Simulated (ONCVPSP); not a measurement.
**An ONCV potential for Lu, from input to tests**

Do these settings give a usable potential? It is generated, then checked for transferability, scattering, ghosts and hardness.

Program: ONCVPSP 4.0.1.1 (patched build). Reference atom: LDA (Perdew-Wang 92), scalar-relativistic, spherical and spin-unpolarised. All values are calculated.

**1. The design**

Typed settings, in words:

```json
{
 "element": "lutetium (Lu, Z = 71)",
 "type": "optimised norm-conserving Vanderbilt (ONCV)",
 "frozen core": "[Kr]",
 "valence charge": "35",
 "reference configuration": "4d10 4f14 5s2 5p6 5d1 6s2",
 "partial waves": "5s+6s: rc 1.80 bohr, ncon 4, nbas 8, qcut 7.9 1/bohr, 3 projectors, debl 3.5 Ha; 5p: rc 1.35 bohr, ncon 4, nbas 8, qcut 5.2 1/bohr, 2 projectors, debl 1.6 Ha; 4d+5d: rc 1.00 bohr, ncon 4, nbas 9, qcut 18.3 1/bohr, 3 projectors, debl 0.4 Ha; 4f: rc 0.95 bohr, ncon 4, nbas 8, qcut 16 1/bohr, 2 projectors, debl 2.7 Ha",
 "local potential": "polynomial inside 0.85 bohr (lpopt 5, dvloc0 3 Ha)",
 "core correction": "Teter function, fcfact 2.5, rcfact 1.4"
}
```

**2. Generating the potential**

Lu.dat

```
# ATOM AND REFERENCE CONFIGURATION
# atsym  z   nc   nv     iexc    psfile
  Lu 71.00    8    6  -001012      upf
#
#   n    l    f
    1    0    2.00
    2    0    2.00
    2    1    6.00
    3    0    2.00
    3    1    6.00
    3    2   10.00
    4    0    2.00
    4    1    6.00
    4    2   10.00
    4    3   14.00
    5    0    2.00
    5    1    6.00
    5    2    1.00
    6    0    2.00
#
# PSEUDOPOTENTIAL AND OPTIMIZATION
# lmax
    3
#
#   l,   rc,      ep,       ncon, nbas, qcut
    0    1.80    0.00    4    8    7.90
    1    1.35    0.00    4    8    5.20
    2    1.00    0.00    4    9   18.30
    3    0.95    0.00    4    8   16.00
#
# LOCAL POTENTIAL
# lloc, lpopt,  rc(5),   dvloc0
    4    5    0.85    3.00
#
# VANDERBILT-KLEINMAN-BYLANDER PROJECTORs
# l, nproj, debl
    0    3    3.50
    1    2    1.60
    2    3    0.40
    3    2    2.70
#
# MODEL CORE CHARGE
# icmod, fcfact, rcfact
    3    2.50    1.40
#
# LOG DERIVATIVE ANALYSIS
# epsh1, epsh2, depsh
   -9.00    5.00    0.04
#
# OUTPUT GRID
# rlmax, drl
    6.00    0.01
#
# TEST CONFIGURATIONS
# ncnf
    4
# nvcnf
#   n    l    f
    6
    4    2   10.00
    4    3   14.00
    5    0    2.00
    5    1    6.00
    5    2    1.00
    6    0    1.00
#
    6
    4    2   10.00
    4    3   14.00
    5    0    2.00
    5    1    6.00
    5    2    1.00
    6    0    0.00
#
    6
    4    2   10.00
    4    3   14.00
    5    0    2.00
    5    1    6.00
    5    2    0.00
    6    0    0.00
#
    7
    4    2   10.00
    4    3   14.00
    5    0    2.00
    5    1    6.00
    5    2    1.00
    6    0    0.00
    6    1    2.00
#
```

On the command line:

```
$ oncvpsp.x < Lu.dat > Lu.out
```

What the program wrote to Lu.out (without the consistency checks and plot data):

```text
ONCVPSP  (Optimized Norm-Conservinng Vanderbilt PSeudopotential)
scalar-relativistic version 4.0.1.1, modified

#   n    l    f        energy (Ha)
    1    0    2.00    -2.3222440E+03
    2    0    2.00    -3.9534229E+02
    2    1    6.00    -3.4792501E+02
    3    0    2.00    -8.9572472E+01
    3    1    6.00    -7.5345648E+01
    3    2   10.00    -5.8237696E+01
    4    0    2.00    -1.7807211E+01
    4    1    6.00    -1.3136714E+01
    4    2   10.00    -7.0452160E+00
    4    3   14.00    -3.6053176E-01
    5    0    2.00    -2.2489255E+00
    5    1    6.00    -1.1681500E+00
    5    2    1.00    -7.0436066E-02
    6    0    2.00    -1.7645374E-01

Reference configufation results
  iterations    35
  all-electron total energy (Ha)   -1.45545224D+04

Begin loop to  construct optimized pseudo wave functions
and semi-local pseudopoentials for all angular momenta

   Wellstate for l =  0  n =  8
     eigenvalue =   3.3235
     asymptotic potential =   3.8235
     half-point radius =  3.5629

Calculating optimized projector #   1

 for l=   0

    Fraction of norm inside rc  0.931867
    Optimizing pswf for qcut=   7.91 a_B^-1,  ecut=  31.28 Ha
    Residual kinetic energy error=  9.58D-08 Ha

    Energy error per electron        Cutoff
         Ha          eV             Ha
         0.01000     0.27211       15.26
         0.00100     0.02721       19.70
         0.00010     0.00272       23.42
         0.00001     0.00027       26.24

Calculating optimized projector #   2

 for l=   0

    Fraction of norm inside rc  0.048202
    Optimizing pswf for qcut=   7.91 a_B^-1,  ecut=  31.28 Ha
    Residual kinetic energy error=  7.51D-08 Ha

    Energy error per electron        Cutoff
         Ha          eV             Ha
         0.01000     0.27211       11.23
         0.00100     0.02721       17.30
         0.00010     0.00272       21.93
         0.00001     0.00027       25.42

Calculating optimized projector #   3

 for l=   0

    Fraction of norm inside rc  0.105241
    Optimizing pswf for qcut=   7.91 a_B^-1,  ecut=  31.28 Ha
    Residual kinetic energy error=  2.08D-06 Ha

    Energy error per electron        Cutoff
         Ha          eV             Ha
         0.01000     0.27211       16.98
         0.00100     0.02721       22.27
         0.00010     0.00272       26.08
         0.00001     0.00027       29.43

   Wellstate for l =  1  n =  6
     eigenvalue =   0.4318
     asymptotic potential =   0.9318
     half-point radius =  3.3611

Calculating optimized projector #   1

 for l=   1

    Fraction of norm inside rc  0.516559
    Optimizing pswf for qcut=   5.19 a_B^-1,  ecut=  13.48 Ha
    Residual kinetic energy error=  1.27D-02 Ha

    Energy error per electron        Cutoff
         Ha          eV             Ha
         0.01000     0.27211       14.92
         0.00100     0.02721       93.09
         0.00010     0.00272      113.58
         0.00001     0.00027      150.10

Calculating optimized projector #   2

 for l=   1

    Fraction of norm inside rc  0.095428
    Optimizing pswf for qcut=   5.19 a_B^-1,  ecut=  13.48 Ha
    Residual kinetic energy error=  4.82D-03 Ha

    Energy error per electron        Cutoff
         Ha          eV             Ha
         0.01000     0.27211        7.23
         0.00100     0.02721       29.27
         0.00010     0.00272       98.99
         0.00001     0.00027      151.29

   Wellstate for l =  2  n =  6
     eigenvalue =   0.3296
     asymptotic potential =   0.8296
     half-point radius =  7.2931

Calculating optimized projector #   1

 for l=   2

    Fraction of norm inside rc  0.969333
    Optimizing pswf for qcut=  18.30 a_B^-1,  ecut= 167.44 Ha
    Residual kinetic energy error=  5.06D-08 Ha

    Energy error per electron        Cutoff
         Ha          eV             Ha
         0.01000     0.27211      101.86
         0.00100     0.02721      119.67
         0.00010     0.00272      134.29
         0.00001     0.00027      146.17

Calculating optimized projector #   2

 for l=   2

    Fraction of norm inside rc  0.028998
    Optimizing pswf for qcut=  18.30 a_B^-1,  ecut= 167.44 Ha
    Residual kinetic energy error=  1.89D-08 Ha

    Energy error per electron        Cutoff
         Ha          eV             Ha
         0.01000     0.27211       77.83
         0.00100     0.02721      101.64
         0.00010     0.00272      121.36
         0.00001     0.00027      137.38

Calculating optimized projector #   3

 for l=   2

    Fraction of norm inside rc  0.017068
    Optimizing pswf for qcut=  18.30 a_B^-1,  ecut= 167.44 Ha
    Residual kinetic energy error=  1.11D-08 Ha

    Energy error per electron        Cutoff
         Ha          eV             Ha
         0.01000     0.27211       71.83
         0.00100     0.02721       96.87
         0.00010     0.00272      117.51
         0.00001     0.00027      134.43

   Wellstate for l =  3  n =  5
     eigenvalue =   2.3395
     asymptotic potential =   2.8395
     half-point radius =  2.0425

Calculating optimized projector #   1

 for l=   3

    Fraction of norm inside rc  0.784792
    Optimizing pswf for qcut=  16.01 a_B^-1,  ecut= 128.20 Ha
    Residual kinetic energy error=  6.30D-04 Ha

    Energy error per electron        Cutoff
         Ha          eV             Ha
         0.01000     0.27211      111.03
         0.00100     0.02721      125.29
[... 69 lines left out ...]
   -6.929035D-03   -1.747232D-03
   -5.085840D-03   -9.700813D-03   -2.108270D-02   -2.211777D-02
   -1.034589D-02   -3.405820D-03
   -1.227413D-03   -2.642608D-03   -6.929019D-03   -1.034578D-02
   -1.652003D-02   -1.672423D-02
   -7.486033D-04   -1.254689D-03   -1.747183D-03   -3.405504D-03
   -1.672010D-02   -2.371414D-02

rms 2nd derivative error    3.399893E-03

rmatch, rhocmatch    0.3656  198.7630

Teter function model core charge with specified parameters

d2excps - pseudofunction derivatives with core correction

   -3.866709D-02   -2.976698D-02   -9.308230D-03   -4.954813D-03
   -1.046233D-03   -7.151606D-04
   -2.976704D-02   -2.650410D-02   -1.386706D-02   -9.633412D-03
   -2.570075D-03   -1.238793D-03
   -9.308221D-03   -1.386697D-02   -2.311408D-02   -2.107058D-02
   -6.916224D-03   -1.743991D-03
   -4.954810D-03   -9.633308D-03   -2.107050D-02   -2.211331D-02
   -1.034196D-02   -3.404807D-03
   -1.046238D-03   -2.570019D-03   -6.916208D-03   -1.034185D-02
   -1.651375D-02   -1.672319D-02
   -7.151644D-04   -1.238730D-03   -1.743942D-03   -3.404491D-03
   -1.671906D-02   -2.371387D-02

rms 2nd derivative error    2.371676E-03

Pseudoatom total energy -682.866361

Diagnostic tests using Vanderbilt-Kleinman-Bylander pseudopotentials
  1 or more projectors used as specified by nproj input data

   l    rcore       rmatch      e in        delta e   norm test  slope test

   0   1.8059575   1.8607902  -2.2489255   0.0000036   1.0001812   1.0001771
   0   1.8059575   1.8607902  -0.1764537   0.0000033   1.0000422   1.0000316
   0   1.8059575   1.8607902   3.3235463   0.0000808   1.0003517   1.0003517

   1   1.3552033   1.3963502  -1.1681500  -0.0000142   1.0001241   1.0001568
   1   1.3552033   1.3963502   0.4318500   0.0000003   1.0003829   1.0003829

   2   1.0048596   1.0353694  -7.0452160  -0.0000741   1.0006402   1.0006513
   2   1.0048596   1.0353694  -0.0704361   0.0000351   1.0002184   1.0002639
   2   1.0048596   1.0353694   0.3295639  -0.0001556   1.0006935   1.0006935

   3   0.9521899   0.9811005  -0.3605318   0.0000219   1.0004315   1.0003944
   3   0.9521899   0.9811005   2.3394683   0.0000374   1.0007897   1.0007897

 Testing for bound ghosts
   n   l    E NL Schr. Eq   E Basis Diag.   E Cutoff

       0                       -4.239724    107.48  WARNING - GHOST(-)
   1   0       -2.248922       -2.248919    107.48
   2   0       -0.176450       -0.118172    107.48

   2   1       -1.168164       -1.166465    164.30

   3   2       -7.045290       -7.045283    551.63
   4   2       -0.070401        0.218088    551.63

   4   3       -0.360510       -0.354203    428.85

 Testing for highly-localized positive-energy ghosts
       l    <radius>/rc     E Basis Diag.   E Cutoff

       1        0.501715        5.909467    164.30  WARNING - GHOST(+)

Test configuration 0

   n   l     f        eae           eps        diff
   1   0  2.0000-2322.24401022
   2   0  2.0000 -395.34228848
   2   1  6.0000 -347.92501309
   3   0  2.0000  -89.57247164
   3   1  6.0000  -75.34564769
   3   2 10.0000  -58.23769575
   4   0  2.0000  -17.80721084
   4   1  6.0000  -13.13671423
   4   2 10.0000   -7.04521596   -7.04529010   -7.41D-05
   4   3 14.0000   -0.36053176   -0.36050981    2.19D-05
   5   0  2.0000   -2.24892546   -2.24892186    3.60D-06
   5   1  6.0000   -1.16815000   -1.16816419   -1.42D-05
   5   2  1.0000   -0.07043607   -0.07040096    3.51D-05
   6   0  2.0000   -0.17645374   -0.17645047    3.27D-06

    Total energies and differences
      AE_ref= -1.45545224D+04  AE_tst= -1.45545224D+04  dif=  0.00D+00
      PS_ref= -6.82866361D+02  PS_tst= -6.82866361D+02  dif= -3.07D-12
      PSP excitation error=  3.07D-12

Test configuration 1

   n   l     f        eae           eps        diff
   1   0  2.0000-2322.49614261
   2   0  2.0000 -395.59307610
   2   1  6.0000 -348.17588186
   3   0  2.0000  -89.82281285
   3   1  6.0000  -75.59599748
   3   2 10.0000  -58.48803200
   4   0  2.0000  -18.05772098
   4   1  6.0000  -13.38727143
   4   2 10.0000   -7.29579074   -7.29594679   -1.56D-04
   4   3 14.0000   -0.61103807   -0.61122415   -1.86D-04
   5   0  2.0000   -2.49978244   -2.49982956   -4.71D-05
   5   1  6.0000   -1.41861509   -1.41863474   -1.97D-05
   5   2  1.0000   -0.29946082   -0.29938338    7.74D-05
   6   0  1.0000   -0.38539707   -0.38539279    4.27D-06

    Total energies and differences
      AE_ref= -1.45545224D+04  AE_tst= -1.45542440D+04  dif=  2.78D-01
      PS_ref= -6.82866361D+02  PS_tst= -6.82587914D+02  dif=  2.78D-01
      PSP excitation error= -6.45D-05

Test configuration 2

   n   l     f        eae           eps        diff
   1   0  2.0000-2322.79349022
   2   0  2.0000 -395.88840786
   2   1  6.0000 -348.47135001
   3   0  2.0000  -90.11703373
   3   1  6.0000  -75.89023649
   3   2 10.0000  -58.78231465
   4   0  2.0000  -18.35232717
   4   1  6.0000  -13.68200396
   4   2 10.0000   -7.59062942   -7.59100061   -3.71D-04
   4   3 14.0000   -0.90571915   -0.90629702   -5.78D-04
   5   0  2.0000   -2.79517797   -2.79525121   -7.32D-05
   5   1  6.0000   -1.71226455   -1.71228577   -2.12D-05
   5   2  1.0000   -0.56362515   -0.56347995    1.45D-04

    Total energies and differences
      AE_ref= -1.45545224D+04  AE_tst= -1.45537455D+04  dif=  7.77D-01
      PS_ref= -6.82866361D+02  PS_tst= -6.82089231D+02  dif=  7.77D-01
      PSP excitation error= -2.17D-04

Test configuration 3

psatom: WARNING lschvkbb convergence error n,l,iter=   4   2   3
ea(ii),et,emin,emax -7.040096E-02 -7.744106E-02 -7.744106E-02 -7.744106E-02
run_config: WARNING for fully non-local PS atom, stg. 1
 WARNING no output for configuration 4

Test configuration 4

   n   l     f        eae           eps        diff
   1   0  2.0000-2322.34977494
   2   0  2.0000 -395.44686156
   2   1  6.0000 -348.02958264
   3   0  2.0000  -89.67661718
   3   1  6.0000  -75.44978917
   3   2 10.0000  -58.34185112
   4   0  2.0000  -17.91177033
   4   1  6.0000  -13.24135752
   4   2 10.0000   -7.14992818   -7.15067388   -7.46D-04
   4   3 14.0000   -0.46522239   -0.46579170   -5.69D-04
   5   0  2.0000   -2.35455552   -2.35453522    2.03D-05
   5   1  6.0000   -1.27254705   -1.27250151    4.55D-05
   5   2  1.0000   -0.15015311   -0.15005736    9.58D-05
   6   1  2.0000   -0.09483442   -0.09483110    3.31D-06

    Total energies and differences
      AE_ref= -1.45545224D+04  AE_tst= -1.45542553D+04  dif=  2.67D-01
      PS_ref= -6.82866361D+02  PS_tst= -6.82599186D+02  dif=  2.67D-01
      PSP excitation error= -4.78D-05
```

Run time: 6.7 s. Hardware: 1 thread of Intel Xeon 6975P-C, shared host.

Partial waves on a coarse radial grid (AE all-electron, PS pseudo):

```
r (bohr)   4f AE   4f PS    5p AE   5p PS
   0.090  0.0998  0.0073   0.0534  0.0128
   0.180  0.4842  0.0996   0.2894  0.0479
   0.270  0.8774  0.3840  -0.1450  0.0995
   0.360  1.1116  0.8249  -0.4605  0.1671
   0.450  1.1897  1.2229  -0.4512  0.2532
   0.540  1.1676  1.3899  -0.2291  0.3554
   0.630  1.0942  1.3069   0.0681  0.4629
   0.720  0.9994  1.1022   0.3550  0.5659
   0.810  0.8996  0.9203   0.5918  0.6636
   0.900  0.8032  0.8033   0.7669  0.7608
   0.990  0.7138  0.7135   0.8827  0.8541
   1.080  0.6330  0.6327   0.9479  0.9281
   1.170  0.5609  0.5606   0.9727  0.9664
   1.260  0.4970  0.4968   0.9670  0.9663
   1.350  0.4408  0.4406   0.9392  0.9391
   1.440  0.3913  0.3911   0.8963  0.8962
   1.530  0.3479  0.3477   0.8438  0.8437
   1.620  0.3097  0.3095   0.7858  0.7857
   1.710  0.2761  0.2760   0.7254  0.7253
   1.800  0.2465  0.2464   0.6649  0.6649
   1.890  0.2205  0.2204   0.6059  0.6058
   1.980  0.1975  0.1974   0.5494  0.5494
   2.070  0.1771  0.1771   0.4962  0.4961
   2.160  0.1591  0.1591   0.4465  0.4465
   2.250  0.1431  0.1431   0.4006  0.4006
   2.340  0.1290  0.1289   0.3585  0.3585
```

Densities times 4π (e/bohr³); a dash where the program caps the true core:

```
r (bohr)  pseudo valence  true core  model core
   0.090           3.157          –       450.5
   0.270           107.5      709.3         201
   0.450           218.3      120.1       34.24
   0.630           109.8      30.87       1.218
   0.810           35.29      5.249    0.006626
   0.990           16.43      0.763   0.0003862
   1.170           9.485     0.1051   0.0003239
   1.350            5.53     0.0142   4.061e-05
   1.530           3.171   0.001919   3.253e-07
   1.710            1.82  0.0002587           0
   1.890           1.069  3.529e-05           0
   2.070          0.6556  4.833e-06           0
   2.250          0.4259  6.251e-07           0
```

**3. Transferability, from the output's test configurations**

1 test gave no usable energy difference (4d10 4f14 5s2 5p6 5d0 6s0).

Excitation and ionisation energies from 4d10 4f14 5s2 5p6 5d1 6s2, with the error of the potential.

```tsv
valence configuration	charge	ΔE all-electron (eV)	error AE − PS (meV)
4d10 4f14 5s2 5p6 5d1 6s1	+1	7.575	-1.8
4d10 4f14 5s2 5p6 5d1 6s0	+2	21.141	-5.9
4d10 4f14 5s2 5p6 5d1 6s0 6p2	0	7.269	-1.3
```

**4. Logarithmic derivatives**

Taken from the files of the generation run. The phase is arctan(r·R′/R) of the radial function R, unwrapped, with energies in Ha. A pole is an energy at which the radial function vanishes at the test radius. The pseudo phase is shifted by a multiple of π to meet the all-electron one at the reference energy. Levels narrower than the energy grid can be missing from the poles. The last column is the largest difference on the grid between −0.5 and +0.5 Ha.

| channel | radius (bohr) | reference (Ha) | poles AE | poles PS | window around the reference with phases within 0.05 rad (Ha) | largest difference near zero (rad) |
| --- | --- | --- | --- | --- | --- | --- |
| s | 1.83 | -0.18 | -1.80 | -4.20, -1.80 | above -4.2 | 0.000 |
| p | 1.37 | -1.17 | 2.32 | 2.31 | the whole range | 0.000 |
| d | 1.02 | -0.07 | -6.36 | -6.36 | the whole range | 0.000 |
| f | 0.96 | -0.36 | 1.25 | 1.25 | the whole range | 0.000 |

Phases (rad) along the scan:

```
E (Ha)    s AE    s PS    f AE    f PS
 -8.96   1.406   4.548   1.251   1.252
 -8.24   1.395   4.537   1.232   1.232
 -7.52   1.383   4.524   1.210   1.210
 -6.80   1.367   4.508   1.182   1.182
 -6.08   1.346   4.487   1.147   1.147
 -5.36   1.316   4.458   1.102   1.102
 -4.64   1.270   4.412   1.039   1.039
 -3.92   1.182   1.182   0.947   0.947
 -3.20   0.897   0.897   0.797   0.797
 -2.48  -0.984  -0.984   0.520   0.520
 -1.76  -1.585  -1.585  -0.021  -0.021
 -1.04  -1.747  -1.747  -0.725  -0.725
 -0.32  -1.888  -1.888  -1.174  -1.174
  0.40  -2.127  -2.126  -1.409  -1.409
  1.12  -2.794  -2.794  -1.550  -1.550
  1.84  -3.906  -3.906  -1.650  -1.650
  2.56  -4.336  -4.336  -1.734  -1.734
  3.28  -4.499  -4.499  -1.813  -1.813
  4.00  -4.584  -4.584  -1.897  -1.896
  4.72  -4.639  -4.639  -1.996  -1.995
```

**5. Plane-wave cutoff and ghosts**

From the same output: the cutoffs (Ha) at which the residual kinetic energy of the hardest occupied pseudo-wave falls to 1 and 0.1 mHa per electron are 125 Ha and 283 Ha.

The program's own ghost test: GHOST(-) flagged for s at -115.4 eV; GHOST(+) flagged for p at 160.8 eV.

Cutoff (Ha) at which the first wave of each channel reaches a given error (Ha per electron):

```
  error     s      p      d      f
1.0e-02  15.3   14.9  101.9  111.0
3.2e-03  17.6   47.7  111.2  117.8
1.0e-03  19.7   93.1  119.7  125.3
3.2e-04  21.7  105.5  127.4  164.4
1.0e-04  23.4  113.6  134.3  282.9
3.2e-05  24.9  122.6  140.5  313.9
1.0e-05  26.2  150.1  146.2  400.1
```

**6. What came out**

```
                                                quantity                                                      value
  cutoffs for 1 and 0.1 mHa per electron, occupied waves                                          125 Ha and 283 Ha
                                            bound ghosts                                            s at -115.37 eV
                                          GHOST(+) flags                                                p at 161 eV
                            largest test error (AE − PS)  -5.9 meV, for 4d10 4f14 5s2 5p6 5d1 6s0 (1 test unsolved)
largest phase difference near zero energy, channels read                                                  0.000 rad
 rms error of d²Exc/dn², without and with the model core                                          3.40 and 2.37 mHa
```

**Reading.** It has a bound ghost (s), a state that the atom doesn't have, and that rules the file out. The worst unpolarised test, 4d10 4f14 5s2 5p6 5d1 6s0, is off by 5.9 meV on 21.1 eV; by total energies transferability rates as good where solved. Atomic tests can pass in spite of a ghost, since they solve only for the levels asked. Of the tests 1 gave no usable energy difference, which is a warning in itself. The potential is very hard: the looser tolerance needs 125 Ha. Near zero energy the phases of the channels with partial waves agree within 0.001 rad. The pseudo curves have a pole with no partner nearby in the atom's: s at -4.20 Ha. The program also flags highly localised states, GHOST(+) (p). These are tests on the free atom; a crystal test is still owed.
